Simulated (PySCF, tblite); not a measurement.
**C5H14AlGeN: geometry, infrared bands and NMR shifts**

Aim: predict the infrared bands and NMR shifts of C5H14AlGeN (`CC#[N+][AlH2-][C@@H](C)[CH2][GeH3]`).

The runs use tblite 0.8.0 and PySCF 2.14.0, with density-fitted response routines of our own; the level of theory stands in each step. All values are computed, except where a source is named. Atoms are numbered from 0 throughout.

## 1. Starting geometry

22 atoms, charge 0, multiplicity 1; geometry from: force field or distance geometry start.

Bonds of the start (Å): C0–C1 1.47, C1–N2 1.16, N2–Al3 1.85, Al3–C4 1.97, C4–C5 1.52, C4–C6 1.54, C6–Ge7 1.93, C0–H8 1.10, C0–H9 1.11, C0–H10 1.10, Al3–H11 1.61, Al3–H12 1.62, C4–H13 1.10, C5–H14 1.11, C5–H15 1.08, C5–H16 1.12, C6–H17 1.13, C6–H18 1.09, Ge7–H19 1.54, Ge7–H20 1.55, Ge7–H21 1.56.

## 2. Relaxing the molecule with GFN2-xTB

Job settings and geometry (Å):

```
{"job": {"kind": "relax", "xc": "GFN2-xTB", "basis": "xTB"}, "charge": 0, "multiplicity": 1}
C      4.134800    -0.443800    -0.394200
C      2.753500    -0.487500     0.112400
N      1.675600    -0.553500     0.535200
Al    -0.059700    -0.651500     1.181300
C     -1.147400     0.818500     0.453900
C     -0.329100     2.028100     0.045500
C     -1.757000     0.298400    -0.858700
Ge    -2.843200    -1.238700    -0.445900
H      4.104700     0.060400    -1.372900
H      4.786100     0.145200     0.276800
H      4.508000    -1.467000    -0.572300
H     -0.090300    -0.711300     2.784900
H     -0.722300    -2.046200     0.704500
H     -1.944600     1.111500     1.152100
H     -1.059000     2.770200    -0.352700
H      0.346200     1.724300    -0.745600
H      0.268600     2.464400     0.882600
H     -0.867800     0.023000    -1.491000
H     -2.322600     1.126100    -1.284900
H     -2.089800    -2.505300    -0.875600
H     -3.151800    -1.331900     1.071200
H     -4.203100    -1.114100    -1.192800
```

Command:

```bash
$ OMP_NUM_THREADS=1 python probes_run.py task.json out
```

The driver reads the jobs from task.json and runs them one after another.

Standard output:

```text
step      E/eV     max force
  0    -644.29018    3.013
  1    -644.57289    2.014
  2    -644.69201    5.888
  3    -644.84260    3.000
  4    -644.91459    0.789
  5    -644.98112    0.678
  6    -645.06163    1.094
  7    -645.10070    0.754
  8    -645.14096    0.466
  9    -645.16914    0.542
 10    -645.19168    0.539
 11    -645.20451    0.306
 12    -645.21626    0.234
 13    -645.22852    0.392
 14    -645.23791    0.372
 15    -645.24333    0.167
 16    -645.24632    0.119
 17    -645.24873    0.188
 18    -645.25141    0.200
 19    -645.25416    0.171
 20    -645.25685    0.149
 21    -645.25952    0.176
 22    -645.26217    0.166
 23    -645.26443    0.129
 24    -645.26606    0.078
 25    -645.26722    0.111
 26    -645.26823    0.109
 27    -645.26930    0.087
 28    -645.27050    0.077
 29    -645.27196    0.103
 30    -645.27384    0.138
 31    -645.27612    0.131
 32    -645.27848    0.132
 33    -645.28065    0.100
 34    -645.28245    0.108
 35    -645.28384    0.082
 36    -645.28492    0.085
 37    -645.28578    0.080
 38    -645.28657    0.081
 39    -645.28739    0.070
 40    -645.28820    0.076
 41    -645.28889    0.076
 42    -645.28942    0.069
 43    -645.28984    0.066
 44    -645.29022    0.065
 45    -645.29063    0.058
 46    -645.29112    0.056
 47    -645.29170    0.065
 48    -645.29234    0.065
 49    -645.29297    0.064
 50    -645.29364    0.073
 51    -645.29444    0.075
 52    -645.29545    0.082
 53    -645.29665    0.087
 54    -645.29802    0.085
 55    -645.29962    0.094
 56    -645.30140    0.114
 57    -645.30304    0.109
 58    -645.30418    0.078
 59    -645.30496    0.065
 60    -645.30577    0.086
 61    -645.30669    0.114
 62    -645.30767    0.108
 63    -645.30859    0.065
 64    -645.30947    0.064
 65    -645.31008    0.086
 66    -645.31152    0.101
 67    -645.31263    0.070
 68    -645.31346    0.063
 69    -645.31408    0.064
 70    -645.31501    0.074
 71    -645.31655    0.096
 72    -645.31855    0.089
 73    -645.32020    0.101
 74    -645.32121    0.068
 75    -645.32193    0.062
 76    -645.32267    0.056
 77    -645.32368    0.055
 78    -645.32478    0.095
 79    -645.32573    0.096
 80    -645.32659    0.091
 81    -645.32762    0.064
 82    -645.32884    0.063
 83    -645.33008    0.090
 84    -645.33112    0.095
 85    -645.33195    0.088
 86    -645.33269    0.063
 87    -645.33342    0.059
 88    -645.33410    0.070
 89    -645.33469    0.054
 90    -645.33518    0.052
 91    -645.33559    0.043
 92    -645.33594    0.042
 93    -645.33622    0.045
 94    -645.33644    0.033
 95    -645.33665    0.037
 96    -645.33688    0.043
 97    -645.33715    0.062
 98    -645.33749    0.056
 99    -645.33787    0.049
100    -645.33824    0.047
101    -645.33854    0.038
102    -645.33883    0.045
103    -645.33917    0.043
104    -645.33957    0.061
105    -645.33993    0.054
106    -645.34020    0.048
107    -645.34039    0.110
108    -645.34067    0.045
109    -645.34115    0.098
110    -645.34148    0.114
111    -645.34182    0.073
112    -645.34206    0.034
113    -645.34233    0.059
114    -645.34265    0.096
115    -645.34303    0.096
116    -645.34339    0.056
117    -645.34378    0.043
118    -645.34426    0.100
119    -645.34493    0.132
120    -645.34577    0.135
121    -645.34665    0.076
122    -645.34758    0.082
123    -645.34855    0.134
124    -645.35008    0.173
125    -645.35139    0.164
126    -645.35261    0.101
127    -645.35340    0.111
128    -645.35418    0.071
129    -645.35505    0.062
130    -645.35562    0.060
131    -645.35614    0.055
132    -645.35651    0.066
133    -645.35701    0.070
134    -645.35763    0.074
135    -645.35853    0.132
136    -645.35966    0.159
137    -645.36146    0.130
138    -645.36247    0.071
139    -645.36341    0.116
140    -645.36479    0.144
141    -645.36683    0.177
142    -645.36837    0.136
143    -645.37030    0.147
144    -645.37174    0.104
145    -645.37309    0.066
146    -645.37409    0.057
147    -645.37485    0.081
148    -645.37555    0.066
149    -645.37622    0.047
150    -645.37652    0.061
151    -645.37705    0.047
152    -645.37765    0.039
153    -645.37853    0.052
154    -645.37914    0.061
155    -645.37945    0.045
156    -645.37975    0.040
157    -645.38001    0.035
158    -645.38033    0.045
159    -645.38069    0.053
160    -645.38102    0.056
161    -645.38126    0.038
162    -645.38142    0.022
163    -645.38153    0.021
164    -645.38164    0.023
165    -645.38173    0.021
166    -645.38180    0.021
167    -645.38188    0.020
168    -645.38197    0.021
169    -645.38208    0.021
170    -645.38219    0.018
171    -645.38230    0.020
172    -645.38244    0.025
173    -645.38262    0.028
174    -645.38283    0.031
175    -645.38306    0.042
176    -645.38335    0.048
177    -645.38376    0.050
178    -645.38440    0.057
179    -645.38509    0.082
180    -645.38608    0.054
181    -645.38710    0.058
182    -645.38872    0.118
183    -645.38962    0.077
184    -645.39085    0.284
185    -645.39277    0.075
186    -645.39401    0.075
187    -645.39498    0.117
188    -645.39595    0.080
189    -645.39666    0.056
190    -645.39725    0.119
191    -645.39760    0.067
192    -645.39787    0.034
193    -645.39815    0.037
194    -645.39845    0.113
195    -645.39877    0.045
196    -645.39907    0.030
197    -645.39929    0.032
198    -645.39943    0.046
199    -645.39955    0.032
200    -645.39972    0.025
201    -645.39980    0.027
202    -645.39993    0.026
203    -645.40001    0.023
204    -645.40011    0.023
205    -645.40020    0.021
206    -645.40028    0.016
207    -645.40033    0.012
208    -645.40037    0.011
209    -645.40039    0.010
```

Hardware: 1 thread of Arm Neoverse N1, shared host.

Step by step: (not every step is listed)

```tsv
step	energy from step 0 (eV)	largest force (eV/Å)
0	0.0000	3.0126
1	-0.2827	2.0136
2	-0.4018	5.8883
3	-0.5524	3.0003
4	-0.6244	0.7890
5	-0.6909	0.6783
6	-0.7715	1.0938
7	-0.8105	0.7543
8	-0.8508	0.4663
27	-0.9791	0.0871
46	-1.0009	0.0564
65	-1.0199	0.0856
84	-1.0409	0.0951
103	-1.0490	0.0430
122	-1.0574	0.0818
141	-1.0767	0.1771
160	-1.0908	0.0556
179	-1.0949	0.0823
198	-1.1093	0.0462
204	-1.1099	0.0235
205	-1.1100	0.0214
206	-1.1101	0.0158
207	-1.1102	0.0121
208	-1.1102	0.0112
209	-1.1102	0.0103
```

Close pairs (by a distance rule), those that changed most:

```tsv
bond	before (Å)	after (Å)	change (Å)
N2–Al3	1.854	1.973	+0.119
Al3–C4	1.968	2.041	+0.073
Ge7–H21	1.557	1.498	-0.059
Ge7–H20	1.551	1.496	-0.055
Al3–H11	1.605	1.555	-0.050
C0–C1	1.472	1.424	-0.048
Al3–H12	1.616	1.571	-0.045
C6–Ge7	1.927	1.960	+0.033
```

The end geometry stands in the next job.

## 3. Vibrational analysis with GFN2-xTB

Job settings and geometry (Å):

```
{"job": {"kind": "ir", "xc": "GFN2-xTB", "basis": "xTB"}, "charge": 0, "multiplicity": 1}
C      3.889548     0.274131     0.156026
C      2.685487    -0.233974     0.721451
N      1.723731    -0.640962     1.200884
Al    -0.161834    -1.147152     0.915593
C     -0.788476     0.603294     0.073882
C      0.165321     1.585962    -0.618192
C     -1.842616     0.111392    -0.933564
Ge    -3.172946    -1.031158    -0.057362
H      3.676681     1.196288    -0.385241
H      4.615364     0.473793     0.944588
H      4.299530    -0.461778    -0.535619
H     -0.689382    -1.489644     2.337222
H      0.102330    -2.322510    -0.093041
H     -1.333857     1.182902     0.844129
H     -0.381649     2.404558    -1.093131
H      0.744149     1.078512    -1.391689
H      0.859669     2.018408     0.103618
H     -1.355570    -0.469410    -1.724213
H     -2.344157     0.952763    -1.430807
H     -4.296221    -1.413437    -0.985635
H     -2.586902    -2.307945     0.457861
H     -3.818611    -0.344650     1.107026
```

Standard output:

```text
mode    cm-1     km/mol
  1      18.7      3.81
  2      34.1      1.95
  3      36.8      3.69
  4      57.5      3.73
  5      85.2      0.27
  6     108.1      1.49
  7     135.6      1.30
  8     136.7      1.41
  9     148.8      0.53
 10     203.2      3.32
 11     249.3      0.49
 12     282.9      0.81
 13     317.7      3.48
 14     362.9      0.75
 15     389.4      1.33
 16     416.3     12.12
 17     428.3    108.21
 18     461.7     46.03
 19     489.4    128.60
 20     519.3     41.24
 21     625.2    621.43
 22     665.2     28.21
 23     748.5    209.19
 24     774.1    111.60
 25     783.7    606.81
 26     860.5    104.88
 27     868.4     87.41
 28     926.5      4.85
 29     955.9     29.81
 30     982.6     12.90
 31     986.2     12.20
 32    1010.2     47.84
 33    1033.7     38.40
 34    1062.2      6.17
 35    1096.9      4.29
 36    1214.5      0.07
 37    1234.8     22.33
 38    1306.7      0.46
 39    1355.1     48.22
 40    1392.0     19.03
 41    1395.2     18.33
 42    1404.3      2.05
 43    1460.3      2.20
 44    1510.2      0.60
 45    1514.7      1.00
 46    1651.1    297.23
 47    1727.4    298.32
 48    1930.0    245.28
 49    2026.4    517.38
 50    2052.7    474.22
 51    2345.9    145.60
 52    2778.1     91.63
 53    2855.9    104.74
 54    2909.5     30.94
 55    2951.5     77.88
 56    2978.6     68.92
 57    2987.2     34.29
 58    3009.0      0.93
 59    3011.1      0.30
 60    3015.3      1.50
```

Hardware: 1 thread of Arm Neoverse N1, shared host.

Which atoms move in the most intense modes:

```tsv
cm⁻¹	km/mol	atoms
625	621.4	H12 47 %, H11 33 %, Al3 14 %
748	209.2	H12 41 %, H11 39 %
784	606.8	H19 33 %, H21 27 %, H20 25 %
1651	297.2	H12 96 %
1727	298.3	H11 96 %
1930	245.3	H19 66 %, H21 17 %, H20 16 %
2026	517.4	H21 38 %, H19 33 %, H20 27 %
2053	474.2	H20 55 %, H21 43 %
```

## 4. Nuclear shieldings: PBE0/pcSseg-1

Settings changed since step 3:

```diff
@@ -1,2 +1,2 @@
-{"job": {"kind": "ir", "xc": "GFN2-xTB", "basis": "xTB"}, "charge": 0, "multiplicity": 1}
+{"job": {"kind": "nmr", "xc": "PBE0", "basis": "pcSseg-1"}, "charge": 0, "multiplicity": 1}
 C      3.889548     0.274131     0.156026
```

Level: GIAO PBE0/pcSseg-1 NMR shielding, non-relativistic, gas phase.

Standard output:

```text
coarse grid: 79400 points
cycle   1  E = -2572.0284049443  dE = -7.052e-02  |g| = 1.004e+00  |ddm| = 4.153e+00
cycle   2  E = -2571.8101847333  dE =  2.182e-01  |g| = 1.379e+00  |ddm| = 1.556e+00
cycle   3  E = -2572.1235092330  dE = -3.133e-01  |g| = 4.056e-01  |ddm| = 1.133e+00
cycle   4  E = -2572.1556836577  dE = -3.217e-02  |g| = 1.038e-01  |ddm| = 2.558e-01
cycle   5  E = -2572.1575555540  dE = -1.872e-03  |g| = 3.036e-02  |ddm| = 9.680e-02
cycle   6  E = -2572.1577923013  dE = -2.367e-04  |g| = 5.811e-03  |ddm| = 3.343e-02
cycle   7  E = -2572.1577985604  dE = -6.259e-06  |g| = 1.056e-03  |ddm| = 6.077e-03
final grid: 167168 points
cycle   8  E = -2572.1577873661  dE = -8.232e-08  |g| = 1.173e-03  |ddm| = 3.479e-03
cycle   9  E = -2572.1577869023  dE =  4.639e-07  |g| = 1.931e-03  |ddm| = 2.438e-03
cycle  10  E = -2572.1577876415  dE = -7.393e-07  |g| = 4.643e-04  |ddm| = 1.371e-03
cycle  11  E = -2572.1577876895  dE = -4.795e-08  |g| = 5.530e-05  |ddm| = 3.082e-04
cycle  12  E = -2572.1577876900  dE = -4.748e-10  |g| = 6.417e-06  |ddm| = 3.980e-05
converged SCF energy = -2572.1577876900

GIAO shielding tensors (ppm)
atom      isotropic    diamagn.    paramagn.     s11        s22        s33       span
  0 C      185.401     250.840     -65.438    176.246    178.285    201.673     25.427
  1 C       51.086     271.387    -220.301    -54.890    -47.022    255.169    310.060
  2 N       21.433     336.335    -314.902   -130.168   -124.070    318.537    448.705
  3 Al     435.634     798.059    -362.425    393.145    443.626    470.130     76.986
  4 C      166.445     250.638     -84.193    153.784    163.548    182.003     28.218
  5 C      160.151     250.246     -90.095    141.134    154.905    184.415     43.281
  6 C      164.767     250.905     -86.137    148.858    157.904    187.539     38.681
  7 Ge    1581.794    2755.476   -1173.682   1483.219   1578.314   1683.849    200.631
  8 H       29.039      30.512      -1.473     23.176     28.940     35.000     11.824
  9 H       29.334      23.840       5.494     24.429     26.550     37.022     12.593
 10 H       29.281      27.034       2.247     24.597     27.006     36.240     11.643
 11 H       27.888      31.056      -3.167     23.508     27.343     32.813      9.306
 12 H       27.701      32.018      -4.318     23.874     28.061     31.168      7.294
 13 H       30.825      34.485      -3.660     25.191     31.966     35.319     10.128
 14 H       30.340      32.153      -1.813     26.144     28.339     36.536     10.391
 15 H       30.916      35.548      -4.631     27.874     29.028     35.847      7.973
 16 H       30.507      34.987      -4.480     26.061     28.434     37.026     10.965
 17 H       30.599      32.761      -2.162     26.761     29.666     35.370      8.609
 18 H       30.297      31.442      -1.145     24.763     29.199     36.930     12.167
 19 H       28.188      28.497      -0.309     21.460     22.291     40.812     19.352
 20 H       27.889      29.140      -1.251     20.152     25.046     38.468     18.315
 21 H       28.464      29.651      -1.186     21.891     23.669     39.833     17.942
```

Run time: 1.9 min. Hardware: 1 thread of Arm Neoverse N1, shared host; peak memory 1 GiB.

The references, computed at this level on geometries of the same kind, shield at (ppm): 1H TMS 31.72, 13C TMS 186.9, 15N NH3 267.7, 73Ge GeMe4 1331, 27Al AlH4- 490.0. Their shielding less the atom's gives the shift. The references are single molecules in the gas phase, so shifts against H2O, NH3, PH3, H3PO4 or CFCl3 are not on the usual liquid scales and can be off by tens of ppm. Shifts against hydride references such as AlH4− lie on their own scale. Atoms listed in one row are averaged.

```tsv
atoms	environment	σ (ppm)	δ (ppm)
C1	nitrilium-type carbon	51.1	135.8
C5	methyl carbon	160.2	26.8
C6	sp3 CH2 bonded to Ge	164.8	22.2
C4	sp3 CH bonded to Al	166.4	20.5
C0	methyl carbon α to a nitrile	185.4	1.5
H12	hydrogen on an aluminium bonded to C, N	27.70	4.02
H11	hydrogen on an aluminium bonded to C, N	27.89	3.83
H19, H20, H21	hydrogen on a germanium bonded to C	28.18	3.54
H8, H9, H10	hydrogen on a methyl carbon α to a nitrile	29.22	2.50
H18	hydrogen on an sp3 CH2 bonded to Ge	30.30	1.42
H14, H15, H16	hydrogen on a methyl carbon	30.59	1.13
H17	hydrogen on an sp3 CH2 bonded to Ge	30.60	1.12
H13	hydrogen on an sp3 CH bonded to Al	30.83	0.89
N2	donor nitrogen of a Lewis adduct	21.4	246.3
Al3	aluminium bonded to C, N, 2 H	435.6	54.3
Ge7	germanium bonded to C, 3 H	1582	-251
```

Charges from the same density, by scheme (e):

```tsv
atoms	Mulliken	IAO	Hirshfeld	ESP fit
C0	-0.20	-0.46	-0.06	-0.48
C1	0.25	0.27	0.20	0.44
N2	-0.44	-0.17	-0.08	-0.30
Al3	0.76	0.54	0.29	0.49
C4	-0.61	-0.42	-0.17	-0.04
C5	-0.22	-0.40	-0.13	-0.43
C6	-0.46	-0.48	-0.15	-0.16
Ge7	0.18	0.47	0.30	0.14
```

Mayer bond orders: C0–C1 1.09, C1–N2 2.64, N2–Al3 0.38, Al3–C4 0.70, C4–C5 1.05, C4–C6 0.98, C6–Ge7 0.96.

## 5. Results

| quantity | value |
| --- | --- |
| strongest single infrared mode (GFN2-xTB) | 625 cm⁻¹, 621 km/mol |
| zero-point energy (GFN2-xTB) | 100.5 kcal/mol |
| 13C shifts against TMS (PBE0/pcSseg-1) | 135.8, 26.8, 22.2, 20.5, 1.5 ppm |
| 1H shifts against TMS (PBE0/pcSseg-1, means over atoms taken as alike) | 4.02, 3.83, 3.54, 2.50, 1.42, 1.13, 1.12, 0.89 ppm |
| 15N shifts against NH3 (PBE0/pcSseg-1) | 246.3 ppm |
| 27Al shifts against AlH4- (PBE0/pcSseg-1) | 54.3 ppm |
| 73Ge shifts against GeMe4 (PBE0/pcSseg-1) | -251 ppm |

In words: Relaxing lowered the energy by 1.110 eV in 209 steps; the close pair that moved most is N2–Al3, from 1.854 to 1.973 Å. All 60 modes are real, so the xTB geometry is a minimum. The strongest single mode, at 625 cm⁻¹, moves mainly H12 and H11. Unscaled tight-binding wavenumbers are off by several per cent, some by more. Its intensities can rank the bands wrongly. At PBE0/pcSseg-1: The widest tensor belongs to N2: span 449 ppm, with a paramagnetic part of -315 ppm. Spin-orbit coupling is left out, which matters for shieldings and couplings at and beside the heavy atoms.
